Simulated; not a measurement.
# LaP: band gap under strain

How does strain move the band edges of LaP in the rocksalt structure, and do the functionals agree on it? States: +5.8 % strain along z alone; +5.8 % biaxial strain in x and y, free along z; -2.5 % strain along x alone.

Program: an electronic-structure code. PAW datasets, plane waves. No spin polarisation and no zero-point or thermal motion.

## 1. The cell

The unstrained cell was relaxed with r2SCAN; in each strained cell the atoms were relaxed again with r2SCAN. Names of k-points are those of the unstrained zone, where strain can split equivalent points. First state: +5.8 % strain along z alone.

It is tetragonal, I4/mmm (No. 139); a = 4.296 Å, c = 6.427 Å in the conventional setting, 29.65 Å³ an atom. Around La lie 6 P at 3.04–3.21 Å; around P lie 6 La at 3.04–3.21 Å.

As a file:

```
CELL_PARAMETERS angstrom
0.00000 3.03744 3.21362
3.03744 0.00000 3.21362
3.03744 3.03744 0.00000
ATOMIC_POSITIONS crystal
La 0.00000 0.00000 0.00000
P 0.50000 0.50000 0.50000
```

## 2. +5.8 % strain along z alone: PBE

Input file input.yaml:

```yaml
crystal:
  lattice:
    - [0.0, 3.0374441269, 3.2136158863]
    - [3.0374441269, 0.0, 3.2136158863]
    - [3.0374441269, 3.0374441269, 0.0]
  atoms:
    - { symbol: La, position: [0.0, 0.0, 0.0] }
    - { symbol: P, position: [0.5, 0.5, 0.5] }
kpoints:
  mp_grid: { grid: [8, 8, 8] }
  band_path:
    path:
      - [0.0, 0.0, 0.0]
      - [0.5, 0.0, 0.5]
      - [0.625, 0.25, 0.625]
      - [0.375, 0.375, 0.75]
      - [0.5, 0.5, 0.5]
      - [0.5, 0.25, 0.75]
    npoints: 1
hamiltonian:
  xc: pbe
scf:
  occupations: { method: fermi_dirac, width: 0.02 }
  n_extra_bands: 4
output:
  forces: true
  stress: true
  eigenvalues: true
```

The program printed, shortened:

```text
Warning: RAYON_NUM_THREADS=4 ignored (pool sized by the plan → 4); use --threads N
scf.n_extra_bands = 4 over 8 filled bands (N_el = 16.0): the run solves 12 bands
[...]
Pseudopotentials: kind: paw
Pseudopotential: La, paw, valence charge 11, recommended cutoff 420 eV (normal), La.paw
Pseudopotential: P, paw, valence charge 5, recommended cutoff 420 eV (normal), P.paw
Functional definition: PBE
[...]
Crystal: 2 atoms, lattice volume = 59.298 Å³
Basis set: ecut = 420 eV, 1147 PW (Γ), exchange–correlation on 60×60×60 points (8 copies of the dense FFT grid, shifted against one another)
Bands: 12, of which v1, the nominal top of the filled ones, is band 8 counted from 1 (7 counted from 0)
Symmetry: 16 space group operations
Space group: I4/mmm (ITA 139), of the structure as read, at distance tolerance 3.9e-5 Å
k-points: 59 of 512
[...]
SCF iter   1: F=—  HF=-7008.870602 eV  |F-HF|=—  |Δ(HF+E_count)|=         —  Δρ=9.49e-4  dr2=1.11e-3  ethr=1.77e-3  ⟨swp⟩=5.2  Hψ=3848  notcnv=0
[...]
SCF iter   6: F=-7008.869691 eV  HF=-7008.869691 eV  |F-HF|=2.86e-10  |Δ(HF+E_count)|=   2.76e-8  Δρ=1.93e-6  dr2=3.06e-9  ethr=3.60e-10  ⟨swp⟩=4.3  Hψ=3623  notcnv=0
[...]
NSCF: frozen V_eff on 6 k-points
SCF converged after 6 iterations
Free energy (F): -7008.869691 eV
[...]
E sigma→0 (E₀):  -7008.869559 eV
Entropy (-TS):   -0.000264 eV (-0.132 meV/atom)
Fermi energy:    8.163729 eV
[...]
--- Forces (eV/Å), atoms counted from 1 ---
  atom   1  La    -0.00000000     0.00000000    -0.00000000
  atom   2  P      0.00000000    -0.00000000    -0.00000000
[...]
--- Stress (GPa, compression-positive) ---
       -2.162151       0.000000       0.000000
        0.000000      -2.162151       0.000000
        0.000000       0.000000      -6.963881
  P = ⅓ Tr σ = -3.7627 GPa (-37.627 kbar)
--- Band table (eV; the first three rows and the last of 59) ---
  k-point 0: bands = ["-23.9784", "-7.5164", "-7.4993", "-7.4993", "-0.9342", "8.0617", "8.1863", "8.1863", "9.5902", "10.0182", "10.0182", "10.3058"]
[...]
```

Run time: 0.82 s. Hardware: 4 threads of an Arm CPU, shared host; peak memory 0.37 GiB.

At the PBE level the bands overlap by 0.03 eV: a metal or semimetal.

Band energies at the special points (eV, zero at the top of v, the last band that the electrons fill by count):

```csv
point,v−1,v,c,c+1
Γ,0.00,0.00,1.40,1.83
X,-0.42,-0.25,-0.02,2.43
U,-1.04,-0.99,1.26,2.35
K,-1.39,-1.00,1.30,2.44
L,-1.64,-1.64,2.15,2.34
W,-1.33,-1.05,1.99,2.05
```

## 3. +5.8 % strain along z alone: r2SCAN

input.yaml: that of step 2 with these lines changed.

```diff
@@ -20,3 +20,3 @@
 hamiltonian:
-  xc: pbe
+  xc: r2scan
 scf:
```

The program printed, shortened:

```text
Warning: RAYON_NUM_THREADS=4 ignored (pool sized by the plan → 4); use --threads N
scf.n_extra_bands = 4 over 8 filled bands (N_el = 16.0): the run solves 12 bands
[...]
Pseudopotentials: kind: paw
Pseudopotential: La, paw, valence charge 11, recommended cutoff 500 eV (meta_gga), La.paw
Pseudopotential: P, paw, valence charge 5, recommended cutoff 500 eV (meta_gga), P.paw
Functional definition: r2SCAN
[...]
Crystal: 2 atoms, lattice volume = 59.298 Å³
Basis set: ecut = 500 eV, 1499 PW (Γ), exchange–correlation on 144×144×128 points (64 copies of the dense FFT grid, shifted against one another)
Bands: 12, of which v1, the nominal top of the filled ones, is band 8 counted from 1 (7 counted from 0)
Symmetry: 16 space group operations
Space group: I4/mmm (ITA 139), of the structure as read, at distance tolerance 3.9e-5 Å
k-points: 59 of 512
[...]
SCF iter   1: F=—  HF=-7027.388168 eV  |F-HF|=—  |Δ(HF+E_count)|=         —  Δρ=7.76e-3  dr2=6.90e-2  dr2_τ=6.50e-3  ethr=1.77e-3  ⟨swp⟩=5.3  Hψ=3960  notcnv=0
[...]
SCF iter   6: F=-7027.406363 eV  HF=-7027.406363 eV  |F-HF|=1.92e-9  |Δ(HF+E_count)|=   4.10e-7  Δρ=5.24e-6  dr2=1.24e-8  dr2_τ=2.07e-9  ethr=6.25e-10  ⟨swp⟩=7.5  Hψ=4308  notcnv=0
[...]
NSCF: frozen V_eff on 6 k-points
SCF converged after 6 iterations
Free energy (F): -7027.406363 eV
[...]
E sigma→0 (E₀):  -7027.406354 eV
Entropy (-TS):   -0.000019 eV (-0.009 meV/atom)
Fermi energy:    8.233700 eV
[...]
--- Forces (eV/Å), atoms counted from 1 ---
  atom   1  La    -0.00000000    -0.00000000    -0.00000000
  atom   2  P      0.00000000    -0.00000000    -0.00000000
[...]
--- Stress (GPa, compression-positive) ---
       -1.672173       0.000000       0.000000
        0.000000      -1.672173      -0.000000
        0.000000       0.000000      -6.923813
  P = ⅓ Tr σ = -3.4227 GPa (-34.227 kbar)
--- Band table (eV; the first three rows and the last of 59) ---
  k-point 0: bands = ["-25.0979", "-8.2068", "-8.1877", "-8.1877", "-1.3833", "8.0052", "8.1423", "8.1423", "9.7920", "10.2287", "10.2287", "10.5210"]
[...]
```

It took 2.3 s on 4 threads of an Arm CPU, shared host; peak memory 0.57 GiB.

r2SCAN gives an indirect gap of 0.19 eV, from Γ to (-0.50, -0.50, 0.00); the least direct gap is 0.43 eV.

Stress along x, y, z: -1.67, -1.67, -6.92 GPa (compression positive).

## 4. +5.8 % strain along z alone: HSE06

input.yaml: that of step 3 with these lines changed.

```diff
@@ -9,3 +9,3 @@
 kpoints:
-  mp_grid: { grid: [8, 8, 8] }
+  mp_grid: { grid: [6, 6, 6] }
   band_path:
@@ -20,3 +20,3 @@
 hamiltonian:
-  xc: r2scan
+  xc: hse06
 scf:
```

The program printed, shortened:

```text
Warning: output.stress: scf.convergence.dr2_threshold = 1e-7 eV (the SCF's general default) is looser than the 2e-10 eV advised for a printed stress (1e-10 eV for each atom of the cell: 2). What an SCF threshold leaves in a stress goes as its square root, and in the free energy as the [...]
Warning: output.stress: scf.exx.energy_threshold = 1e-6 eV is looser than the 2e-8 eV advised for a stress under a hybrid functional (1e-8 eV for each atom of the cell: 2). Every SCF of the exchange loop can meet its threshold on dr2 while the loop round them stops early: no threshold on [...]
Warning: RAYON_NUM_THREADS=4 ignored (pool sized by the plan → 4); use --threads N
scf.n_extra_bands = 4 over 8 filled bands (N_el = 16.0): the run solves 12 bands
[...]
Pseudopotentials: kind: paw
Pseudopotential: La, paw, valence charge 11, recommended cutoff 420 eV (normal), La.paw
Pseudopotential: P, paw, valence charge 5, recommended cutoff 420 eV (normal), P.paw
Functional definition: HSE06
[...]
Crystal: 2 atoms, lattice volume = 59.298 Å³
Basis set: ecut = 420 eV, 1147 PW (Γ), exchange–correlation on 60×60×60 points (8 copies of the dense FFT grid, shifted against one another)
[...]
hybrid outer 2: dexx = +7.244e-7 eV, tail = 2.38e-8 eV, Δε = 3.89e-3 eV (about 1.39e-4 eV left of the loop's levels)
NSCF: frozen V_eff on 6 k-points
hybrid SCF converged: 2 outer / 11 inner (+9 warm-up), last move |dexx| = 7.24e-7 eV, tail = 2.38e-8 eV
Stability not checked: this state was not tested for a lower state beside it, because the functional holds exact exchange (a hybrid, or Hartree-Fock), whose exchange loop this test does not read (fock_operator; see scf.lower_state_search)
Free energy (F): -7014.108054 eV
Frozen-core exchange: fock
[...]
E sigma→0 (E₀):  -7014.108049 eV
Entropy (-TS):   -0.000012 eV (-0.006 meV/atom)
Fermi energy:    8.157814 eV
[...]
--- Forces (eV/Å), atoms counted from 1 ---
  atom   1  La    -0.00000000    -0.00000000    -0.00000000
  atom   2  P      0.00000000     0.00000000     0.00000000
[...]
--- Stress (GPa, compression-positive) ---
       -2.457944       0.000000       0.000000
        0.000000      -2.457944       0.000000
        0.000000      -0.000000      -7.561456
  P = ⅓ Tr σ = -4.1591 GPa (-41.591 kbar)
--- Band table (eV; the first three rows and the last of 30) ---
  k-point 0: bands = ["-26.8286", "-9.2063", "-9.2033", "-9.2033", "-2.3367", "7.9114", "8.0348", "8.0348", "9.8712", "10.3449", "10.3449", "10.5743"]
[...]
```

Wall time 38 s (4 threads of an Arm CPU, shared host); peak memory 1.8 GiB.

HSE06 gives an indirect gap of 0.24 eV, from Γ to (-0.50, -0.50, 0.00); the least direct gap is 0.60 eV.

## 5. +5.8 % biaxial strain in x and y, free along z: PBE

The symmetry is I4/mmm (No. 139, tetragonal); conventional cell a = 4.547 Å, c = 5.953 Å, 30.77 Å³ an atom. Near La stand 6 P at 2.98–3.22 Å; near P stand 6 La at 2.98–3.22 Å. The free direction took -2.01 %.

input.yaml: that of step 4 with these lines changed.

```diff
@@ -2,5 +2,5 @@
   lattice:
-    - [0.0, 3.0374441269, 3.2136158863]
-    - [3.0374441269, 0.0, 3.2136158863]
-    - [3.0374441269, 3.0374441269, 0.0]
+    - [0.0, 3.2151346084, 2.9764478428]
+    - [3.2151346084, 0.0, 2.9764478428]
+    - [3.2151346084, 3.2151346084, 0.0]
   atoms:
@@ -9,3 +9,3 @@
 kpoints:
-  mp_grid: { grid: [6, 6, 6] }
+  mp_grid: { grid: [8, 8, 8] }
   band_path:
@@ -20,3 +20,3 @@
 hamiltonian:
-  xc: hse06
+  xc: pbe
 scf:
```

The program printed:

```text
Warning: RAYON_NUM_THREADS=4 ignored (pool sized by the plan → 4); use --threads N
scf.n_extra_bands = 4 over 8 filled bands (N_el = 16.0): the run solves 12 bands
Engine: dft, aarch64-unknown-linux-gnu
Pseudopotentials: kind: paw
Pseudopotential: La, paw, valence charge 11, recommended cutoff 420 eV (normal), La.paw
Pseudopotential: P, paw, valence charge 5, recommended cutoff 420 eV (normal), P.paw
Functional definition: PBE
  parameter kappa = 0.804
  parameter beta = 0.06672455060314922
  exchange = pbe_x(kappa = kappa, mu = beta*pi^2/3)
  correlation = pbe_c(beta = beta)
Crystal: 2 atoms, lattice volume = 61.536 Å³
Basis set: ecut = 420 eV, 1209 PW (Γ), exchange–correlation on 60×60×64 points (8 copies of the dense FFT grid, shifted against one another)
Bands: 12, of which v1, the nominal top of the filled ones, is band 8 counted from 1 (7 counted from 0)
Symmetry: 16 space group operations
Space group: I4/mmm (ITA 139), of the structure as read, at distance tolerance 3.9e-5 Å
k-points: 59 of 512
Non-local potential: La, projectors of the file, l = 0: 3, l = 1: 2, l = 2: 2, l = 3: 3
Non-local potential: P, projectors of the file, l = 0: 2, l = 1: 2, l = 2: 2
PAW form: soft (Blöchl's): semilocal exchange-correlation on the pseudo side does not see the compensation charge
PAW one-centre angular grid: La, 590 points (default); XC on 64 Gauss nodes
PAW one-centre angular grid: P, 110 points (default); XC on 64 Gauss nodes
Initial density: superposition of atomic densities (neutral atoms: chi_scale 0, normalization atom), corrected by the library's trained network
Initial wavefunctions: pseudopotential atomic-orbital guess
Functional: x = pbe(κ = 0.804, μ = 0.2195149727645171), c = pbe(β = 0.06672455060314922)
SCF iter   1: F=—  HF=-7008.768500 eV  |F-HF|=—  |Δ(HF+E_count)|=         —  Δρ=9.84e-4  dr2=1.18e-3  ethr=1.77e-3  ⟨swp⟩=5.1  Hψ=3854  notcnv=0
preconditioner: auto → none  [insulator: Δε(μ)=0.106 eV  Ē_g=10.721 eV  σ=0.020 eV  W_gap=0.54  n_scr=14 (ndim 8)  ℏωp=17.7 eV  f_vac=0.000  D(μ)=0.14/eV (n_scr^D=0)  ε∞_Penn≈3.7]
SCF iter   2: F=—  HF=-7008.767425 eV  |F-HF|=—  |Δ(HF+E_count)|=   1.07e-3  Δρ=6.68e-4  dr2=5.10e-4  ethr=7.36e-6  ⟨swp⟩=3.1  Hψ=2142  notcnv=0
SCF iter   3: F=—  HF=-7008.767318 eV  |F-HF|=—  |Δ(HF+E_count)|=   1.07e-4  Δρ=2.62e-4  dr2=2.49e-5  ethr=3.19e-6  ⟨swp⟩=2.0  Hψ=1178  notcnv=0
SCF iter   4: F=—  HF=-7008.767358 eV  |F-HF|=—  |Δ(HF+E_count)|=   3.91e-5  Δρ=5.54e-5  dr2=1.65e-6  ethr=1.55e-7  ⟨swp⟩=2.3  Hψ=1163  notcnv=0
SCF iter   5: F=—  HF=-7008.767358 eV  |F-HF|=—  |Δ(HF+E_count)|=   4.99e-7  Δρ=2.17e-5  dr2=1.41e-7  ethr=1.03e-8  ⟨swp⟩=2.3  Hψ=1191  notcnv=0
SCF iter   6: F=-7008.767358 eV  HF=-7008.767358 eV  |F-HF|=4.48e-9  |Δ(HF+E_count)|=   3.22e-7  Δρ=2.55e-6  dr2=2.79e-9  ethr=6.25e-10  ⟨swp⟩=6.9  Hψ=3630  notcnv=0
SCF 1 converged in 6 iterations: F = -7008.767358 eV  dr2 = 2.79e-9
NSCF: frozen V_eff on 6 k-points
SCF converged after 6 iterations
Free energy (F): -7008.767358 eV
Harris-Foulkes:  -7008.767358 eV  (|F-HF|=4.48e-9)
Internal energy: -7008.767180 eV  (E = F + TS)
E sigma→0 (E₀):  -7008.767269 eV
Entropy (-TS):   -0.000179 eV (-0.089 meV/atom)
Fermi energy:    7.827527 eV
--- Per-component energies (eV) ---
  E_band       = -60.594816
  E_kinetic    = 257.314105
  E_local      = -440.421611  (includes V_loc(G=0)·N_el)
  E_nonlocal   = 129.689550
  E_hartree    = 135.385779
  E_xc         = -199.313636
  E_vxc        = -206.220854  (∫ρ·V_xc dr)
  E_paw        = -5986.137000  (= ΣΔE_a)
  E_vpaw       = -71.727636  (= ΣTr[D̂ρ^β])
  E_aug_tail   = 0.000003  (compensation charges beyond the density's cutoff)
  E_ewald      = -905.284369
  E_smearing   = -0.000179  (= −TS)
  E_closure    = 0.000000  (closes the sum)
  Σ components = -7008.767358   (vs F -7008.767358, Δ=0.00e0)
--- Forces (eV/Å), atoms counted from 1 ---
  atom   1  La     0.00000000     0.00000000     0.00000000
  atom   2  P      0.00000000     0.00000000     0.00000000
  max |Σ_I F_I| component: 3.16e-30 eV/Å
--- Stress (GPa, compression-positive) ---
       -7.556977       0.000000       0.000000
        0.000000      -7.556977       0.000000
        0.000000       0.000000      -0.587701
  P = ⅓ Tr σ = -5.2339 GPa (-52.339 kbar)
--- Band table (eV; the first three rows and the last of 59) ---
  k-point 0: bands = ["-24.4988", "-8.0314", "-8.0314", "-8.0261", "-1.2571", "7.6844", "7.6844", "7.8778", "9.3013", "9.3013", "9.8533", "9.9411"]
  k-point 1: bands = ["-24.4949", "-8.0977", "-8.0398", "-8.0302", "-1.1021", "7.1031", "7.3318", "7.4678", "9.3616", "9.4945", "9.8046", "10.1036"]
  k-point 2: bands = ["-24.4854", "-8.2553", "-8.0601", "-8.0348", "-0.7162", "6.0667", "6.7609", "6.8195", "9.4807", "9.8282", "9.9397", "10.1744"]
  k-point 58: bands = ["-24.4580", "-8.3499", "-8.1882", "-8.1882", "-0.8726", "6.9824", "7.3448", "7.3448", "7.8255", "10.0989", "10.1224", "10.2515"]
```

It took 0.9 s on 4 threads of an Arm CPU, shared host; peak memory 0.37 GiB.

At the PBE level the bands overlap by 0.05 eV: a metal or semimetal.

Near the gap, in eV above the top of the last filled band v; c is the band after it:

```
point    v−1      v      c   c+1
    Γ  -0.19   0.00   1.42  1.42
    X  -0.45  -0.21  -0.03  2.23
    U  -1.42  -1.06   1.23  2.17
    K  -1.06  -0.93   1.11  2.14
    L  -1.69  -1.67   1.97  2.15
    W  -1.31  -0.89   1.69  1.75
```

## 6. +5.8 % biaxial strain in x and y, free along z: r2SCAN

input.yaml: that of step 5 with these lines changed.

```diff
@@ -20,3 +20,3 @@
 hamiltonian:
-  xc: pbe
+  xc: r2scan
 scf:
```

The program printed, shortened:

```text
Warning: RAYON_NUM_THREADS=4 ignored (pool sized by the plan → 4); use --threads N
scf.n_extra_bands = 4 over 8 filled bands (N_el = 16.0): the run solves 12 bands
[...]
Pseudopotentials: kind: paw
Pseudopotential: La, paw, valence charge 11, recommended cutoff 500 eV (meta_gga), La.paw
Pseudopotential: P, paw, valence charge 5, recommended cutoff 500 eV (meta_gga), P.paw
Functional definition: r2SCAN
[...]
Crystal: 2 atoms, lattice volume = 61.536 Å³
Basis set: ecut = 500 eV, 1551 PW (Γ), exchange–correlation on 128×128×144 points (64 copies of the dense FFT grid, shifted against one another)
Bands: 12, of which v1, the nominal top of the filled ones, is band 8 counted from 1 (7 counted from 0)
Symmetry: 16 space group operations
Space group: I4/mmm (ITA 139), of the structure as read, at distance tolerance 3.9e-5 Å
k-points: 59 of 512
[...]
SCF iter   1: F=—  HF=-7027.292139 eV  |F-HF|=—  |Δ(HF+E_count)|=         —  Δρ=7.75e-3  dr2=7.28e-2  dr2_τ=6.06e-3  ethr=1.77e-3  ⟨swp⟩=5.2  Hψ=3930  notcnv=0
[...]
SCF iter   6: F=-7027.304443 eV  HF=-7027.304443 eV  |F-HF|=1.29e-8  |Δ(HF+E_count)|=   5.15e-7  Δρ=5.15e-6  dr2=5.74e-9  dr2_τ=2.58e-9  ethr=6.25e-10  ⟨swp⟩=7.7  Hψ=4266  notcnv=0
[...]
NSCF: frozen V_eff on 6 k-points
SCF converged after 6 iterations
Free energy (F): -7027.304443 eV
[...]
E sigma→0 (E₀):  -7027.304433 eV
Entropy (-TS):   -0.000021 eV (-0.011 meV/atom)
Fermi energy:    7.912928 eV
[...]
--- Forces (eV/Å), atoms counted from 1 ---
  atom   1  La    -0.00000000     0.00000000     0.00000000
  atom   2  P      0.00000000     0.00000000     0.00000000
[...]
--- Stress (GPa, compression-positive) ---
       -7.585215       0.000000       0.000000
        0.000000      -7.585215       0.000000
        0.000000       0.000000      -0.021780
  P = ⅓ Tr σ = -5.0641 GPa (-50.641 kbar)
--- Band table (eV; the first three rows and the last of 59) ---
  k-point 0: bands = ["-25.6272", "-8.7291", "-8.7291", "-8.7228", "-1.7085", "7.6281", "7.6281", "7.8413", "9.5020", "9.5020", "10.0658", "10.1761"]
[...]
```

Run time: 2.3 s. Hardware: 4 threads of an Arm CPU, shared host; peak memory 0.54 GiB.

Gap with r2SCAN: 0.15 eV, valence top at Γ, conduction bottom at (-0.50, -0.50, 0.00). Least direct gap: 0.42 eV.

Stress along x, y, z: -7.59, -7.59, -0.02 GPa (compression positive).

## 7. +5.8 % biaxial strain in x and y, free along z: HSE06

input.yaml: that of step 6 with these lines changed.

```diff
@@ -9,3 +9,3 @@
 kpoints:
-  mp_grid: { grid: [8, 8, 8] }
+  mp_grid: { grid: [6, 6, 6] }
   band_path:
@@ -20,3 +20,3 @@
 hamiltonian:
-  xc: r2scan
+  xc: hse06
 scf:
```

The program printed, shortened:

```text
Warning: output.stress: scf.convergence.dr2_threshold = 1e-7 eV (the SCF's general default) is looser than the 2e-10 eV advised for a printed stress (1e-10 eV for each atom of the cell: 2). What an SCF threshold leaves in a stress goes as its square root, and in the free energy as the [...]
Warning: output.stress: scf.exx.energy_threshold = 1e-6 eV is looser than the 2e-8 eV advised for a stress under a hybrid functional (1e-8 eV for each atom of the cell: 2). Every SCF of the exchange loop can meet its threshold on dr2 while the loop round them stops early: no threshold on [...]
Warning: RAYON_NUM_THREADS=4 ignored (pool sized by the plan → 4); use --threads N
scf.n_extra_bands = 4 over 8 filled bands (N_el = 16.0): the run solves 12 bands
[...]
Pseudopotentials: kind: paw
Pseudopotential: La, paw, valence charge 11, recommended cutoff 420 eV (normal), La.paw
Pseudopotential: P, paw, valence charge 5, recommended cutoff 420 eV (normal), P.paw
Functional definition: HSE06
[...]
Crystal: 2 atoms, lattice volume = 61.536 Å³
Basis set: ecut = 420 eV, 1209 PW (Γ), exchange–correlation on 60×60×64 points (8 copies of the dense FFT grid, shifted against one another)
[...]
hybrid outer 2: dexx = +7.876e-7 eV, tail = 2.33e-8 eV, Δε = 4.10e-3 eV (about 1.40e-4 eV left of the loop's levels)
NSCF: frozen V_eff on 6 k-points
hybrid SCF converged: 2 outer / 11 inner (+11 warm-up), last move |dexx| = 7.88e-7 eV, tail = 2.33e-8 eV
Stability not checked: this state was not tested for a lower state beside it, because the functional holds exact exchange (a hybrid, or Hartree-Fock), whose exchange loop this test does not read (fock_operator; see scf.lower_state_search)
Free energy (F): -7013.996350 eV
Frozen-core exchange: fock
[...]
E sigma→0 (E₀):  -7013.996346 eV
Entropy (-TS):   -0.000008 eV (-0.004 meV/atom)
Fermi energy:    7.840210 eV
[...]
--- Forces (eV/Å), atoms counted from 1 ---
  atom   1  La    -0.00000000     0.00000000     0.00000000
  atom   2  P      0.00000000     0.00000000     0.00000000
[...]
--- Stress (GPa, compression-positive) ---
       -8.223884       0.000000       0.000000
        0.000000      -8.223884       0.000000
        0.000000      -0.000000      -0.753432
  P = ⅓ Tr σ = -5.7337 GPa (-57.337 kbar)
--- Band table (eV; the first three rows and the last of 30) ---
  k-point 0: bands = ["-27.3652", "-9.7541", "-9.7368", "-9.7368", "-2.6510", "7.5334", "7.5334", "7.7248", "9.5914", "9.5914", "10.2030", "10.2146"]
[...]
```

Wall time 46 s (4 threads of an Arm CPU, shared host); peak memory 1.9 GiB.

Gap with HSE06: 0.25 eV, valence top at Γ, conduction bottom at (-0.50, -0.50, 0.00). Least direct gap: 0.64 eV.

(Continued in part 2 of 2.)
